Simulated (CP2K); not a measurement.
# A workflow on C3H7BN− (SMILES [BH3-]C(C)C#N)

Wanted: energy and gradient (GFN2-xTB), then energy and gradient, then energy and forces, then energy and forces, then energy and forces, then energy and gradient of C3H7BN−. 

Program for the calculation: CP2K 2026.2.

### Step 1. The molecule

The species is C3H7BN− (12 atoms), typed as a singlet with charge -1. As SMILES, `[BH3-]C(C)C#N`. The start is not the relaxed shape.

Bond lengths: B1–C2 1.696 Å, C2–C3 1.529 Å, C2–C4 1.413 Å, C4–N5 1.155 Å, B1–H6 1.214 Å, B1–H7 1.218 Å, B1–H8 1.213 Å, C2–H9 0.988 Å, C3–H10 1.090 Å, C3–H11 1.089 Å, C3–H12 1.098 Å. Some angles: B1–C2–C3 111.7°, B1–C2–C4 109.7°, C3–C2–C4 110.6°, C2–C4–N5 179.1°, B1–C2–H9 107.4°, C3–C2–H9 109.5°, C4–C2–H9 107.9°, C2–B1–H6 109.2°, C2–B1–H7 106.8°, C2–B1–H8 109.9°.

### Step 2. Energy and forces at GFN2-xTB (run 1)

Input file calc.inp:

```
&GLOBAL
  PROJECT calc
  RUN_TYPE ENERGY_FORCE
  PRINT_LEVEL MEDIUM
&END GLOBAL

&FORCE_EVAL
  METHOD Quickstep
  &DFT
    CHARGE -1
    &QS
      METHOD XTB
      EPS_DEFAULT 1.0E-10
      &XTB
        GFN_TYPE TBLITE
        &TBLITE
          METHOD GFN2
        &END TBLITE
        CHECK_ATOMIC_CHARGES F
      &END XTB
    &END QS
    &POISSON
      PERIODIC NONE
      POISSON_SOLVER ANALYTIC
    &END POISSON
    &SCF
      SCF_GUESS ATOMIC
      EPS_SCF 1.0E-07
      MAX_SCF 150
      ADDED_MOS 2
      &DIAGONALIZATION
        ALGORITHM STANDARD
      &END DIAGONALIZATION
      &MIXING
        METHOD DIRECT_P_MIXING
        ALPHA 0.4
      &END MIXING
    &END SCF
    &PRINT
      &MOMENTS
        PERIODIC F
        REFERENCE COM
        MAX_MOMENT 1
      &END MOMENTS
      &MO ON
        ENERGIES T
        OCCUPATION_NUMBERS T
        NDIGITS 6
        &EACH
          QS_SCF 0
        &END EACH
        ADD_LAST NUMERIC
      &END MO
      &HIRSHFELD OFF
      &END HIRSHFELD
    &END PRINT
  &END DFT
  &SUBSYS
    &CELL
      ABC 12.5 12.4 11
      PERIODIC NONE
    &END CELL
    &COORD
      B     -1.313884    -0.535397    -0.271237
      C     -0.049044     0.261003     0.530253
      C      1.300026    -0.404947     0.258263
      C     -0.020184     1.619143     0.141123
      N     -0.005564     2.725013    -0.191147
      H     -2.364024     0.012443    -0.004917
      H     -1.326474    -1.681567     0.140643
      H     -1.117614    -0.520507    -1.468027
      H     -0.244250     0.225940     1.498040
      H      1.255786    -1.450587     0.561833
      H      1.521416    -0.372897    -0.807977
      H      2.125186     0.079483     0.796223
    &END COORD
    &TOPOLOGY
      &CENTER_COORDINATES
      &END CENTER_COORDINATES
    &END TOPOLOGY
  &END SUBSYS
  &PRINT
    &FORCES ON
    &END FORCES
  &END PRINT
&END FORCE_EVAL
```

Started as:

```bash
$ OMP_NUM_THREADS=1 cp2k.psmp -i calc.inp -o calc.out
```

What it wrote:

```text
CP2K| version string:                                       CP2K version 2026.2
 CP2K| Input file name                                                  calc.inp

[... 61 lines left out ...]
 xTB| tblite SCC mixer min weight:                                     1.000E+00
[... 136 lines left out ...]
  Step     Update method      Time    Convergence         Total energy    Change
[... 22 lines left out ...]
  Repulsive potential energy:                                   0.25326287108522
[... 2 lines left out ...]
  Non-self consistent dispersion energy:                        0.00000808435226
[... 4 lines left out ...]
  Total energy:                                               -14.31581907074767
[... 13 lines left out ...]
 TB_DIPOLE| Ref. Point [Bohr]      12.04617668      12.02056851      10.53982912
[... 2 lines left out ...]
 TB_DIPOLE| Derivative [a.u.]       0.00000000       0.00000000       0.00000000
[... 55 lines left out ...]
 -------------------------------------------------------------------------------
```

Run time: 1.4 s. Hardware: 1 thread of Intel Xeon Platinum 8259CL at 2.50GHz (Skylake/Cascade Lake), shared host; peak memory 0.19 GiB.

### Step 3. Energy and gradient at GFN2-xTB (run 2)

Input file calc.inp:

```
&GLOBAL
  PROJECT calc
  RUN_TYPE ENERGY_FORCE
  PRINT_LEVEL MEDIUM
&END

&FORCE_EVAL
  METHOD Quickstep
  &DFT
    CHARGE -1
    &QS
      METHOD XTB
      EPS_DEFAULT 1.0E-10
      &XTB
        GFN_TYPE TBLITE
        &TBLITE
          METHOD GFN2
        &END
        CHECK_ATOMIC_CHARGES F
      &END
    &END
    # no periodic images
    &POISSON
      PERIODIC NONE
      POISSON_SOLVER ANALYTIC
    &END
    &SCF
      SCF_GUESS ATOMIC
      EPS_SCF 1.0E-07
      MAX_SCF 150
      ADDED_MOS 2
      &DIAGONALIZATION
        ALGORITHM STANDARD
      &END
      &MIXING
        METHOD DIRECT_P_MIXING
        ALPHA 0.4
      &END
    &END
    # extra output
    &PRINT
      &MOMENTS
        PERIODIC F
        REFERENCE COM
        MAX_MOMENT 1
      &END
      &MO ON
        ENERGIES T
        OCCUPATION_NUMBERS T
        NDIGITS 6
        &EACH
          QS_SCF 0
        &END
        ADD_LAST NUMERIC
      &END
      &HIRSHFELD OFF
      &END
    &END
  &END
  &SUBSYS
    &CELL
      ABC 12.5 12.4 11
      PERIODIC NONE
    &END
    &COORD
      B     -1.303036    -0.533448    -0.325019
      C     -0.038196     0.262952     0.476471
      C      1.310874    -0.402998     0.204481
      C     -0.009336     1.621092     0.087341
      N      0.005284     2.726962    -0.244929
      H     -2.353176     0.014392    -0.058699
      H     -1.315626    -1.679618     0.086861
      H     -1.106766    -0.518558    -1.521809
      H     -0.244250     0.225940     1.498040
      H      1.266634    -1.448638     0.508051
      H      1.532264    -0.370948    -0.861759
      H      2.136034     0.081432     0.742441
    &END
    &TOPOLOGY
      &CENTER_COORDINATES
      &END
    &END
  &END
  # extra output
  &PRINT
    &FORCES ON
    &END
  &END
&END
```

Started as:

```bash
$ OMP_NUM_THREADS=1 cp2k.psmp -i calc.inp > calc.out 2>&1
```

What it wrote:

```text
CP2K| version string:                                       CP2K version 2026.2
 CP2K| Input file name                                                  calc.inp

[... 61 lines left out ...]
 xTB| tblite SCC mixer min weight:                                     1.000E+00
[... 136 lines left out ...]
  Step     Update method      Time    Convergence         Total energy    Change
[... 22 lines left out ...]
  Repulsive potential energy:                                   0.24104893332685
[... 2 lines left out ...]
  Non-self consistent dispersion energy:                        0.00000820169524
[... 4 lines left out ...]
  Total energy:                                               -14.32224322208117
[... 13 lines left out ...]
 TB_DIPOLE| Ref. Point [Bohr]      12.04587240      12.02051384      10.49052106
[... 2 lines left out ...]
 TB_DIPOLE| Derivative [a.u.]       0.00000000       0.00000000       0.00000000
[... 55 lines left out ...]
 -------------------------------------------------------------------------------
```

It took 1.3 s on 1 thread of Intel Xeon Platinum 8259CL at 2.50GHz (Skylake/Cascade Lake), shared host; peak memory 0.19 GiB.

### Step 4. Energy and gradient at GFN2-xTB (run 3)

Input file gas.inp:

```
&global
  project_name gas
  run_type ENERGY_FORCE
  print_level MEDIUM
&end global

&force_eval
  method Quickstep
  &dft
    charge -1
    multiplicity 1
    # Quickstep
    &qs
      method XTB
      eps_default 1.0E-10
      &xtb
        gfn_type TBLITE
        &tblite
          method GFN2
        &end tblite
        check_atomic_charges F
      &end xtb
    &end qs
    # no periodic images
    &poisson
      periodic NONE
      poisson_solver ANALYTIC
    &end poisson
    &scf
      scf_guess ATOMIC
      eps_scf 1.0E-07
      max_scf 150
      added_mos 2
      &diagonalization
        algorithm STANDARD
      &end diagonalization
      &mixing
        method DIRECT_P_MIXING
        alpha 0.4
      &end mixing
    &end scf
    &print
      &moments
        periodic F
        reference COM
        max_moment 1
      &end moments
      &mo ON
        energies T
        occupation_numbers T
        ndigits 6
        &each
          qs_scf 0
        &end each
        add_last NUMERIC
      &end mo
      &hirshfeld OFF
      &end hirshfeld
    &end print
  &end dft
  # structure
  &subsys
    # box in angstrom
    &cell
      abc [angstrom] 12.5 12.4 11.1
      periodic NONE
    &end cell
    &coord
      B     -1.292188    -0.531500    -0.378801
      C     -0.027348     0.264900     0.422689
      C      1.321722    -0.401050     0.150699
      C      0.001512     1.623040     0.033559
      N      0.016132     2.728910    -0.298711
      H     -2.342328     0.016340    -0.112481
      H     -1.304778    -1.677670     0.033079
      H     -1.095918    -0.516610    -1.575591
      H     -0.244250     0.225940     1.498040
      H      1.277482    -1.446690     0.454269
      H      1.543112    -0.369000    -0.915541
      H      2.146882     0.083380     0.688659
    &end coord
    &topology
      &center_coordinates
      &end center_coordinates
    &end topology
  &end subsys
  &print
    &forces ON
    &end forces
  &end print
&end force_eval
```

Started as:

```bash
$ OMP_NUM_THREADS=1 cp2k.psmp gas.inp > gas.out
```

What it wrote:

```text
CP2K| version string:                                       CP2K version 2026.2
 CP2K| Input file name                                                   gas.inp

[... 61 lines left out ...]
 xTB| tblite SCC mixer min weight:                                     1.000E+00
[... 136 lines left out ...]
  Step     Update method      Time    Convergence         Total energy    Change
[... 22 lines left out ...]
  Repulsive potential energy:                                   0.23285388132657
[... 2 lines left out ...]
  Non-self consistent dispersion energy:                        0.00000832585556
[... 4 lines left out ...]
  Total energy:                                               -14.32406405666970
[... 13 lines left out ...]
 TB_DIPOLE| Ref. Point [Bohr]      12.04556811      12.02045920      10.53569932
[... 2 lines left out ...]
 TB_DIPOLE| Derivative [a.u.]       0.00000000       0.00000000       0.00000000
[... 55 lines left out ...]
 -------------------------------------------------------------------------------
```

Wall time 1.5 s (1 thread of Intel Xeon Platinum 8259CL at 2.50GHz (Skylake/Cascade Lake), shared host); peak memory 0.19 GiB.

### Step 5. Energy and gradient at GFN2-xTB (run 4)

Input file run.inp:

```
&GLOBAL
 PROJECT run
 RUN_TYPE ENERGY_FORCE
 PRINT_LEVEL MEDIUM
&END GLOBAL
&FORCE_EVAL
 METHOD QS
 &DFT
  CHARGE -1
  MULTIPLICITY 1
  &QS
   METHOD XTB
   EPS_DEFAULT 1.0E-10
   &XTB
    GFN_TYPE TBLITE
    &TBLITE
     METHOD GFN2
    &END TBLITE
    CHECK_ATOMIC_CHARGES F
   &END XTB
  &END QS
  &POISSON
   PERIODIC NONE
   POISSON_SOLVER ANALYTIC
  &END POISSON
  &SCF
   SCF_GUESS ATOMIC
   EPS_SCF 1.0E-07
   MAX_SCF 150
   ADDED_MOS 2
   &DIAGONALIZATION
    ALGORITHM STANDARD
   &END DIAGONALIZATION
   &MIXING
    METHOD DIRECT_P_MIXING
    ALPHA 0.4
   &END MIXING
  &END SCF
  &PRINT
   &MOMENTS
    PERIODIC F
    REFERENCE COM
    MAX_MOMENT 1
   &END MOMENTS
   &MO ON
    ENERGIES T
    OCCUPATION_NUMBERS T
    NDIGITS 6
    &EACH
     QS_SCF 0
    &END EACH
    ADD_LAST NUMERIC
   &END MO
   &HIRSHFELD OFF
   &END HIRSHFELD
  &END PRINT
 &END DFT
 &SUBSYS
  &CELL
   ABC [angstrom] 12.5 12.4 11.1
   PERIODIC NONE
  &END CELL
  &COORD
   B     -1.281340    -0.529551    -0.432584
   C     -0.016500     0.266849     0.368906
   C      1.332570    -0.399101     0.096916
   C      0.012360     1.624989    -0.020224
   N      0.026980     2.730859    -0.352494
   H     -2.331480     0.018289    -0.166264
   H     -1.293930    -1.675721    -0.020704
   H     -1.085070    -0.514661    -1.629374
   H     -0.244250     0.225940     1.498040
   H      1.288330    -1.444741     0.400486
   H      1.553960    -0.367051    -0.969324
   H      2.157730     0.085329     0.634876
  &END COORD
  &TOPOLOGY
   &CENTER_COORDINATES
   &END CENTER_COORDINATES
  &END TOPOLOGY
 &END SUBSYS
 &PRINT
  &FORCES ON
  &END FORCES
 &END PRINT
&END FORCE_EVAL
```

Started as:

```bash
$ OMP_NUM_THREADS=1 cp2k.psmp -i run.inp > run.out 2>&1
```

What it wrote:

```text
CP2K| version string:                                       CP2K version 2026.2
 CP2K| Input file name                                                   run.inp

[... 61 lines left out ...]
 xTB| tblite SCC mixer min weight:                                     1.000E+00
[... 136 lines left out ...]
  Step     Update method      Time    Convergence         Total energy    Change
[... 22 lines left out ...]
  Repulsive potential energy:                                   0.22739334449209
[... 2 lines left out ...]
  Non-self consistent dispersion energy:                        0.00000845740274
[... 4 lines left out ...]
  Total energy:                                               -14.32266878423769
[... 13 lines left out ...]
 TB_DIPOLE| Ref. Point [Bohr]      12.04526383      12.02040453      10.48639035
[... 2 lines left out ...]
 TB_DIPOLE| Derivative [a.u.]       0.00000000       0.00000000       0.00000000
[... 55 lines left out ...]
 -------------------------------------------------------------------------------
```

Run time: 1.4 s. Hardware: 1 thread of Intel Xeon Platinum 8259CL at 2.50GHz (Skylake/Cascade Lake), shared host; peak memory 0.19 GiB.

### Step 6. Energy and forces at GFN2-xTB (run 5)

Input file calc.inp:

```
&GLOBAL
  PROJECT_NAME calc
  RUN_TYPE ENERGY_FORCE
  PRINT_LEVEL MEDIUM
&END GLOBAL
&FORCE_EVAL
  METHOD QS
  &DFT
    CHARGE -1
    MULTIPLICITY 1
    &QS
      METHOD XTB
      EPS_DEFAULT 1.0E-10
      &XTB
        GFN_TYPE TBLITE
        &TBLITE
          METHOD GFN2
        &END TBLITE
        CHECK_ATOMIC_CHARGES F
      &END XTB
    &END QS
    &POISSON
      PERIODIC NONE
      POISSON_SOLVER ANALYTIC
    &END POISSON
    &SCF
      SCF_GUESS ATOMIC
      EPS_SCF 1.0E-07
      MAX_SCF 150
      ADDED_MOS 2
      &DIAGONALIZATION
        ALGORITHM STANDARD
      &END DIAGONALIZATION
      &MIXING
        METHOD DIRECT_P_MIXING
        ALPHA 0.4
      &END MIXING
    &END SCF
    &PRINT
      &MOMENTS
        PERIODIC F
        REFERENCE COM
        MAX_MOMENT 1
      &END MOMENTS
      &MO ON
        ENERGIES T
        OCCUPATION_NUMBERS T
        NDIGITS 6
        &EACH
          QS_SCF 0
        &END EACH
        ADD_LAST NUMERIC
      &END MO
      &HIRSHFELD OFF
      &END HIRSHFELD
    &END PRINT
  &END DFT
  &SUBSYS
    &CELL
      ABC [angstrom] 12.5 12.4 11.2
      PERIODIC NONE
    &END CELL
    &COORD
      B     -1.270492    -0.527602    -0.486366
      C     -0.005652     0.268798     0.315124
      C      1.343418    -0.397152     0.043134
      C      0.023208     1.626938    -0.074006
      N      0.037828     2.732808    -0.406276
      H     -2.320632     0.020238    -0.220046
      H     -1.283082    -1.673772    -0.074486
      H     -1.074222    -0.512712    -1.683156
      H     -0.244250     0.225940     1.498040
      H      1.299178    -1.442792     0.346704
      H      1.564808    -0.365102    -1.023106
      H      2.168578     0.087278     0.581094
    &END COORD
    &TOPOLOGY
      &CENTER_COORDINATES
      &END CENTER_COORDINATES
    &END TOPOLOGY
  &END SUBSYS
  &PRINT
    &FORCES ON
    &END FORCES
  &END PRINT
&END FORCE_EVAL
```

Started as:

```bash
$ OMP_NUM_THREADS=1 cp2k.psmp -i calc.inp > calc.out 2>&1
```

What it wrote:

```text
CP2K| version string:                                       CP2K version 2026.2
 CP2K| Input file name                                                  calc.inp

[... 61 lines left out ...]
 xTB| tblite SCC mixer min weight:                                     1.000E+00
[... 136 lines left out ...]
  Step     Update method      Time    Convergence         Total energy    Change
[... 22 lines left out ...]
  Repulsive potential energy:                                   0.22378038487721
[... 2 lines left out ...]
  Non-self consistent dispersion energy:                        0.00000859766162
[... 4 lines left out ...]
  Total energy:                                               -14.31904939728559
[... 13 lines left out ...]
 TB_DIPOLE| Ref. Point [Bohr]      12.04495954      12.02034986      10.53156860
[... 2 lines left out ...]
 TB_DIPOLE| Derivative [a.u.]       0.00000000       0.00000000       0.00000000
[... 55 lines left out ...]
 -------------------------------------------------------------------------------
```

It took 1.1 s on 1 thread of Intel Xeon Platinum 8259CL at 2.50GHz (Skylake/Cascade Lake), shared host; peak memory 0.19 GiB.

### Step 7. Energy and gradient at GFN2-xTB (run 6)

Input file mol.inp:

```
&GLOBAL
 PROJECT_NAME mol
 RUN_TYPE ENERGY_FORCE
 PRINT_LEVEL MEDIUM
&END GLOBAL
&FORCE_EVAL
 METHOD QS
 &DFT
  CHARGE -1
  &QS
   METHOD XTB
   EPS_DEFAULT 1.0E-10
   &XTB
    GFN_TYPE TBLITE
    &TBLITE
     METHOD GFN2
    &END TBLITE
    CHECK_ATOMIC_CHARGES F
   &END XTB
  &END QS
  &POISSON
   PERIODIC NONE
   POISSON_SOLVER ANALYTIC
  &END POISSON
  &SCF
   SCF_GUESS ATOMIC
   EPS_SCF 1.0E-07
   MAX_SCF 150
   ADDED_MOS 2
   &DIAGONALIZATION
    ALGORITHM STANDARD
   &END DIAGONALIZATION
   &MIXING
    METHOD DIRECT_P_MIXING
    ALPHA 0.4
   &END MIXING
  &END SCF
  &PRINT
   &MOMENTS
    PERIODIC F
    REFERENCE COM
    MAX_MOMENT 1
   &END MOMENTS
   &MO ON
    ENERGIES T
    OCCUPATION_NUMBERS T
    NDIGITS 6
    &EACH
     QS_SCF 0
    &END EACH
    ADD_LAST NUMERIC
   &END MO
   &HIRSHFELD OFF
   &END HIRSHFELD
  &END PRINT
 &END DFT
 &SUBSYS
  &CELL
   ABC 12.5 12.4 11.3
   PERIODIC NONE
  &END CELL
  &COORD
   B     -1.248815    -0.523709    -0.593833
   C      0.016025     0.272691     0.207657
   C      1.365095    -0.393259    -0.064333
   C      0.044885     1.630831    -0.181473
   N      0.059505     2.736701    -0.513743
   H     -2.298955     0.024131    -0.327513
   H     -1.261405    -1.669879    -0.181953
   H     -1.052545    -0.508819    -1.790623
   H     -0.244250     0.225940     1.498040
   H      1.320855    -1.438899     0.239237
   H      1.586485    -0.361209    -1.130573
   H      2.190255     0.091171     0.473627
  &END COORD
  &TOPOLOGY
   &CENTER_COORDINATES
   &END CENTER_COORDINATES
  &END TOPOLOGY
 &END SUBSYS
 &PRINT
  &FORCES ON
  &END FORCES
 &END PRINT
&END FORCE_EVAL
```

Started as:

```bash
$ OMP_NUM_THREADS=1 cp2k.psmp -i mol.inp > mol.out 2>&1
```

What it wrote:

```text
CP2K| version string:                                       CP2K version 2026.2
 CP2K| Input file name                                                   mol.inp

[... 61 lines left out ...]
 xTB| tblite SCC mixer min weight:                                     1.000E+00
[... 136 lines left out ...]
  Step     Update method      Time    Convergence         Total energy    Change
[... 22 lines left out ...]
  Repulsive potential energy:                                   0.21985988553393
[... 2 lines left out ...]
  Non-self consistent dispersion energy:                        0.00000893538055
[... 4 lines left out ...]
  Total energy:                                               -14.30785668179190
[... 13 lines left out ...]
 TB_DIPOLE| Ref. Point [Bohr]      12.04435151      12.02024066      10.52752774
[... 2 lines left out ...]
 TB_DIPOLE| Derivative [a.u.]       0.00000000       0.00000000       0.00000000
[... 55 lines left out ...]
 -------------------------------------------------------------------------------
```

Run time: 1.2 s. Hardware: 1 thread of Intel Xeon Platinum 8259CL at 2.50GHz (Skylake/Cascade Lake), shared host; peak memory 0.19 GiB.

### Step 8. What came out

| quantity | value |
| --- | --- |
| run 1, GFN2-xTB: total energy | -14.31582 Eh |
| run 1, GFN2-xTB: HOMO energy | -5.00 eV |
| run 1, GFN2-xTB: LUMO energy | -0.28 eV |
| run 1, GFN2-xTB: HOMO–LUMO gap | 4.72 eV |
| run 1, GFN2-xTB: largest force on an atom | 4.621 eV/Å |
| run 2, GFN2-xTB: total energy | -14.32224 Eh |
| run 2, GFN2-xTB: HOMO energy | -5.02 eV |
| run 2, GFN2-xTB: LUMO energy | -0.31 eV |
| run 2, GFN2-xTB: HOMO–LUMO gap | 4.71 eV |
| run 2, GFN2-xTB: largest force on an atom | 1.910 eV/Å |
| run 3, GFN2-xTB: total energy | -14.32406 Eh |
| run 3, GFN2-xTB: HOMO energy | -5.04 eV |
| run 3, GFN2-xTB: LUMO energy | -0.35 eV |
| run 3, GFN2-xTB: HOMO–LUMO gap | 4.69 eV |
| run 3, GFN2-xTB: largest force on an atom | 0.028 eV/Å |
| run 4, GFN2-xTB: total energy | -14.32267 Eh |
| run 4, GFN2-xTB: HOMO energy | -5.06 eV |
| run 4, GFN2-xTB: LUMO energy | -0.39 eV |
| run 4, GFN2-xTB: HOMO–LUMO gap | 4.66 eV |
| run 4, GFN2-xTB: largest force on an atom | 1.313 eV/Å |
| run 5, GFN2-xTB: total energy | -14.31905 Eh |
| run 5, GFN2-xTB: HOMO energy | -5.08 eV |
| run 5, GFN2-xTB: LUMO energy | -0.45 eV |
| run 5, GFN2-xTB: HOMO–LUMO gap | 4.62 eV |
| run 5, GFN2-xTB: largest force on an atom | 2.220 eV/Å |
| run 6, GFN2-xTB: total energy | -14.30786 Eh |

What this shows: Mulliken charges (run 3, GFN2-xTB) run from -0.39 on N5 to +0.20 on B1. Mulliken charges (run 5, GFN2-xTB) run from -0.38 on N5 to +0.20 on B1.
